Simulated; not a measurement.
# CH4FNO2Si: harmonic frequencies at the relaxed geometry in Python

At which frequencies does CH4FNO2Si vibrate? Aim: harmonic frequencies at the relaxed geometry, for CH4FNO2Si, run from a script. SMILES: O[SiH]1NC(F)O1.

Program: the Python package of the program. Level of theory: r2SCAN+D3(BJ)/cc-pVDZ. These are calculated values, not measurements.

### Step 1. Starting point

Bond lengths: O1–Si2 1.643 Å, Si2–N3 1.650 Å, N3–C4 1.432 Å, C4–F5 1.355 Å, Si2–O6 1.655 Å, C4–O6 1.509 Å, O1–H7 0.998 Å, Si2–H8 1.495 Å, N3–H9 1.044 Å, C4–H10 1.035 Å. Angles (14 of 17 angles, heavy atoms first): O1–Si2–N3 107.1°, O1–Si2–O6 114.5°, N3–Si2–O6 78.3°, Si2–N3–C4 93.2°, N3–C4–F5 110.8°, N3–C4–O6 90.3°, F5–C4–O6 106.8°, Si2–O6–C4 90.2°, O1–Si2–H8 119.7°, N3–Si2–H8 113.6°, O6–Si2–H8 115.8°, Si2–O1–H7 110.5°, Si2–N3–H9 109.9°, C4–N3–H9 112.1°.

The script holds or builds the structure itself.

### Step 2. The script

File freq_ch4fno2si.py:

```python
"""Harmonic frequencies of CH4FNO2Si at its relaxed geometry."""

import warnings

import dft
import numpy as np

BASIS_SET = "cc-pVDZ"
XC = "r2scan"
DISPERSION = "d3bj"

GEOMETRY = """
O    -0.71290   -2.01600    0.41270
Si    0.08380   -0.88310   -0.47080
N     0.79880    0.15080    0.59740
C     0.34280    1.31500   -0.10070
F    -0.24000    2.19160    0.75280
O    -0.76940    0.51120   -0.72920
H    -1.69560   -1.84160    0.40090
H     0.98530   -1.30980   -1.58420
H     0.35330    0.05570    1.53720
H     0.93700    1.77490   -0.81310
"""

warnings.simplefilter("ignore", dft.DeckWarning)

mol = dft.Crystal.molecule()
for line in GEOMETRY.strip().splitlines():
    symbol, *xyz = line.split()
    mol = mol.atom(symbol, [float(v) for v in xyz])

job = mol.calculation()
job = job.basis(gaussian=BASIS_SET).functional(XC, dispersion=DISPERSION)
symbols = [site.symbol for site in mol.cartesian_sites]
start = np.array([site.position_ang for site in mol.cartesian_sites], dtype=float)
rep = job.relax(force_tolerance=0.003, max_steps=100).run(threads=1).report
end = np.array(rep["positions_ang"])

print("final positions (A) and the move of each atom")
for symbol, xyz, old in zip(symbols, end, start):
    print(f"{symbol:2s} {xyz[0]:10.5f} {xyz[1]:10.5f} {xyz[2]:10.5f}   {np.linalg.norm(xyz - old):7.4f}")

# same settings at the minimum
minimum = dft.Crystal.molecule()
for symbol, place in zip(symbols, end):
    minimum = minimum.atom(symbol, place.tolist())
vibrating = (
    minimum.calculation()
    .basis(gaussian=BASIS_SET)  # the orbital basis, by name
    .functional(XC, dispersion=DISPERSION)
    .phonons(temperatures=(100, 500, 100))
)
vib = vibrating.run(threads=1).report["vibrations"]
sums = vib["harmonic_sums"]
modes = [m["omega_inv_cm"] for m in sums["modes_at_gamma"] if m["rigid_motion"] == "no"]
print("frequencies (1/cm):", " ".join(f"{w:.0f}" for w in modes))
print("imaginary modes:", sum(w < 0 for w in modes), " zero-point energy:", round(sums["zero_point_energy_ev"], 4), "eV")
print("T (K)   F_vib (eV)   S_vib (meV/K)   C_vib (meV/K)")
for row in zip(sums["temperatures_k"], sums["vibrational_free_energy_ev"], vib["entropy_ev_per_k"], vib["heat_capacity_ev_per_k"]):
    print(f"{row[0]:6.1f} {row[1]:11.4f} {1000 * row[2]:13.4f} {1000 * row[3]:15.4f}")

# all hydrogen replaced by deuterium
heavier = vibrating.phonons(masses={"H": 2.014102}).run(threads=1).report["vibrations"]["harmonic_sums"]
print("deuterated (1/cm):", " ".join(f"{m['omega_inv_cm']:.0f}" for m in heavier["modes_at_gamma"] if m["rigid_motion"] == "no"))
print("zero-point energy falls by", round(sums["zero_point_energy_ev"] - heavier["zero_point_energy_ev"], 4), "eV")
```

### Step 3. What the engine is handed

The package turns the script's settings into the engine's input (first run):

```yaml
crystal:
  periodic: [false, false, false]
  atoms:
    - { symbol: O, position_ang: [-0.7129, -2.016, 0.4127] }
    - { symbol: Si, position_ang: [0.0838, -0.8831, -0.4708] }
    - { symbol: "N", position_ang: [0.7988, 0.1508, 0.5974] }
    - { symbol: C, position_ang: [0.3428, 1.315, -0.1007] }
    - { symbol: F, position_ang: [-0.24, 2.1916, 0.7528] }
    - { symbol: O, position_ang: [-0.7694, 0.5112, -0.7292] }
    - { symbol: H, position_ang: [-1.6956, -1.8416, 0.4009] }
    - { symbol: H, position_ang: [0.9853, -1.3098, -1.5842] }
    - { symbol: H, position_ang: [0.3533, 0.0557, 1.5372] }
    - { symbol: H, position_ang: [0.937, 1.7749, -0.8131] }
basis:
  gaussian:
    orbitals: cc-pVDZ
hamiltonian:
  xc: r2scan
  dispersion: d3bj
relax:
  f_tol: 0.003
  max_steps: 100
```

### Step 4. Running it

Started as:

```sh
$ python freq_ch4fno2si.py
```

Standard output:

```text
final positions (A) and the move of each atom
O    -1.06635   -1.98076    0.06313    0.4984
Si    0.10768   -0.94085   -0.49387    0.0666
N     0.91665    0.19699    0.55968    0.1321
C     0.19493    1.26517   -0.08102    0.1573
F    -0.78102    1.80234    0.75401    0.6665
O    -0.41460    0.57146   -1.14714    0.5515
H    -1.73178   -1.56761    0.63404    0.3616
H     0.92306   -1.78477   -1.39333    0.5157
H     1.14055    0.26689    1.54696    0.8151
H     0.79398    2.11985   -0.43944    0.5283
frequencies (1/cm): 90 196 309 343 411 452 515 697 708 724 816 888 924 943 1018 1049 1086 1231 1308 1364 2308 3067 3620 3808
imaginary modes: 0  zero-point energy: 1.7281 eV
T (K)   F_vib (eV)   S_vib (meV/K)   C_vib (meV/K)
 100.0      1.7246        0.1025          0.1748
 200.0      1.7045        0.3076          0.4550
 300.0      1.6620        0.5471          0.7415
 400.0      1.5949        0.7948          0.9827
 500.0      1.5033        1.0348          1.1663
deuterated (1/cm): 88 170 243 304 331 432 496 533 609 650 684 724 803 867 914 961 996 1021 1145 1170 1662 2264 2655 2772
zero-point energy falls by 0.3337 eV
```

Wall time 11 min (1 thread of Arm Neoverse V1, shared host); peak memory 0.27 GiB.

### Step 5. Inputs of later runs

The engine's inputs for the other runs:

Run 2, against run 1:

```diff
@@ -4,10 +4,10 @@
-    - { symbol: O, position_ang: [-0.7129, -2.016, 0.4127] }
-    - { symbol: Si, position_ang: [0.0838, -0.8831, -0.4708] }
-    - { symbol: "N", position_ang: [0.7988, 0.1508, 0.5974] }
-    - { symbol: C, position_ang: [0.3428, 1.315, -0.1007] }
-    - { symbol: F, position_ang: [-0.24, 2.1916, 0.7528] }
-    - { symbol: O, position_ang: [-0.7694, 0.5112, -0.7292] }
-    - { symbol: H, position_ang: [-1.6956, -1.8416, 0.4009] }
-    - { symbol: H, position_ang: [0.9853, -1.3098, -1.5842] }
-    - { symbol: H, position_ang: [0.3533, 0.0557, 1.5372] }
-    - { symbol: H, position_ang: [0.937, 1.7749, -0.8131] }
+    - { symbol: O, position_ang: [-1.066347780632248, -1.9807646290712098, 0.06312895512918962] }
+    - { symbol: Si, position_ang: [0.10767825770746685, -0.9408462416247716, -0.49387407629690794] }
+    - { symbol: "N", position_ang: [0.9166522547869989, 0.19698625544526185, 0.5596754925486332] }
+    - { symbol: C, position_ang: [0.19493071224041073, 1.2651705433313196, -0.08101932869500421] }
+    - { symbol: F, position_ang: [-0.7810196405340957, 1.8023424758714954, 0.7540124124746815] }
+    - { symbol: O, position_ang: [-0.4145980242406335, 0.5714576867759048, -1.1471409187212929] }
+    - { symbol: H, position_ang: [-1.7317808785224948, -1.5676084093597822, 0.6340373293215926] }
+    - { symbol: H, position_ang: [0.9230560127996161, -1.7847742299256821, -1.3933348794715457] }
+    - { symbol: H, position_ang: [1.140548258059849, 0.266886948994422, 1.5469594660433443] }
+    - { symbol: H, position_ang: [0.7939808283351307, 2.1198495995630426, -0.43944445233269086] }
@@ -20,3 +20,5 @@
-relax:
-  f_tol: 0.003
-  max_steps: 100
+phonons:
+  temperatures:
+    t_min: 100.0
+    t_max: 500.0
+    t_step: 100.0
```

Run 3, against run 1:

```diff
@@ -4,10 +4,10 @@
-    - { symbol: O, position_ang: [-0.7129, -2.016, 0.4127] }
-    - { symbol: Si, position_ang: [0.0838, -0.8831, -0.4708] }
-    - { symbol: "N", position_ang: [0.7988, 0.1508, 0.5974] }
-    - { symbol: C, position_ang: [0.3428, 1.315, -0.1007] }
-    - { symbol: F, position_ang: [-0.24, 2.1916, 0.7528] }
-    - { symbol: O, position_ang: [-0.7694, 0.5112, -0.7292] }
-    - { symbol: H, position_ang: [-1.6956, -1.8416, 0.4009] }
-    - { symbol: H, position_ang: [0.9853, -1.3098, -1.5842] }
-    - { symbol: H, position_ang: [0.3533, 0.0557, 1.5372] }
-    - { symbol: H, position_ang: [0.937, 1.7749, -0.8131] }
+    - { symbol: O, position_ang: [-1.066347780632248, -1.9807646290712098, 0.06312895512918962] }
+    - { symbol: Si, position_ang: [0.10767825770746685, -0.9408462416247716, -0.49387407629690794] }
+    - { symbol: "N", position_ang: [0.9166522547869989, 0.19698625544526185, 0.5596754925486332] }
+    - { symbol: C, position_ang: [0.19493071224041073, 1.2651705433313196, -0.08101932869500421] }
+    - { symbol: F, position_ang: [-0.7810196405340957, 1.8023424758714954, 0.7540124124746815] }
+    - { symbol: O, position_ang: [-0.4145980242406335, 0.5714576867759048, -1.1471409187212929] }
+    - { symbol: H, position_ang: [-1.7317808785224948, -1.5676084093597822, 0.6340373293215926] }
+    - { symbol: H, position_ang: [0.9230560127996161, -1.7847742299256821, -1.3933348794715457] }
+    - { symbol: H, position_ang: [1.140548258059849, 0.266886948994422, 1.5469594660433443] }
+    - { symbol: H, position_ang: [0.7939808283351307, 2.1198495995630426, -0.43944445233269086] }
@@ -20,3 +20,7 @@
-relax:
-  f_tol: 0.003
-  max_steps: 100
+phonons:
+  temperatures:
+    t_min: 100.0
+    t_max: 500.0
+    t_step: 100.0
+  masses:
+    - { species: H, mass: 2.014102 }
```

### Step 6. The engine's runs

The 3 runs, in the order started:

| run | kind of run | energy from run 2 (eV) | SCF cycles in all | CPU time (s) |
| --- | --- | --- | --- | --- |
| 1 | relaxation | 0.0000 | 125 | 120 |
| 2 | phonons | 0.0000 | 379 | 270 |
| 3 | phonons | 0.0000 | 379 | 270 |

### Step 7. The relaxation of run 1, step by step

The steps of the relaxation:

| step | energy from step 1 (eV) | largest force component (eV/Å) |
| --- | --- | --- |
| 1 | 0.0000 | 4.9515 |
| 2 | -1.1463 | 1.2643 |
| 3 | -1.3632 | 1.0319 |
| 4 | -1.5274 | 0.6349 |
| 5 | -1.5910 | 1.5288 |
| 6 | -1.6781 | 0.8287 |
| 7 | -1.7239 | 0.2497 |
| 8 | -1.7285 | 0.3699 |
| 9 | -1.7302 | 0.2767 |
| 10 | -1.7313 | 0.0317 |
| 11 | -1.7314 | 0.0151 |
| 12 | -1.7314 | 0.0056 |
| 13 | -1.7314 | 0.0027 |

Step 1 is the start.

Before: Bond lengths: O1–Si2 1.643 Å, Si2–N3 1.650 Å, N3–C4 1.432 Å, C4–F5 1.355 Å, Si2–O6 1.655 Å, C4–O6 1.509 Å, O1–H7 0.998 Å, Si2–H8 1.495 Å, N3–H9 1.044 Å, C4–H10 1.035 Å. Angles (14 of 17 angles, heavy atoms first): O1–Si2–N3 107.1°, O1–Si2–O6 114.5°, N3–Si2–O6 78.3°, Si2–N3–C4 93.2°, N3–C4–F5 110.8°, N3–C4–O6 90.3°, F5–C4–O6 106.8°, Si2–O6–C4 90.2°, O1–Si2–H8 119.7°, N3–Si2–H8 113.6°, O6–Si2–H8 115.8°, Si2–O1–H7 110.5°, Si2–N3–H9 109.9°, C4–N3–H9 112.1°.

After: Bond lengths: O1–Si2 1.664 Å, Si2–N3 1.749 Å, N3–C4 1.440 Å, C4–F5 1.392 Å, Si2–O6 1.728 Å, C4–O6 1.410 Å, O1–H7 0.969 Å, Si2–H8 1.479 Å, N3–H9 1.015 Å, C4–H10 1.104 Å. Angles (14 of 17 angles, heavy atoms first): O1–Si2–N3 122.1°, O1–Si2–O6 117.4°, N3–Si2–O6 78.4°, Si2–N3–C4 89.0°, N3–C4–F5 111.8°, N3–C4–O6 100.8°, F5–C4–O6 109.9°, Si2–O6–C4 90.8°, O1–Si2–H8 103.6°, N3–Si2–H8 118.9°, O6–Si2–H8 115.9°, Si2–O1–H7 114.5°, Si2–N3–H9 137.1°, C4–N3–H9 119.5°.

### Step 8. Vibrations

Frequencies (cm⁻¹; negative: imaginary): 90, 196, 309, 343, 411, 452, 515, 697, 708, 724, 816, 888, 924, 943, 1018, 1049, 1086, 1231, 1308, 1364, 2308, 3067, 3620, 3808.

### Step 9. What came out

| quantity | value |
| --- | --- |
| runs compared | 3 |
| highest frequency | 3808 cm⁻¹ |
| imaginary modes | 0 |
| zero-point energy | 1.728 eV |

**Reading.** Run 1: The relaxation took 12 moves; the largest shift is 0.815 Å, of atom 9 (H). So large a move can change the bonding: the results belong to the relaxed structure. All frequencies are real, so the geometry is a minimum. The values are harmonic; measured fundamentals also hold anharmonic shifts, mostly downward for stretches. The frequencies are harmonic and unscaled, in a modest basis. A dispersion term here runs with damping parameters fitted for another variant or functional. The script silences the warnings on its input, which a real study should read.
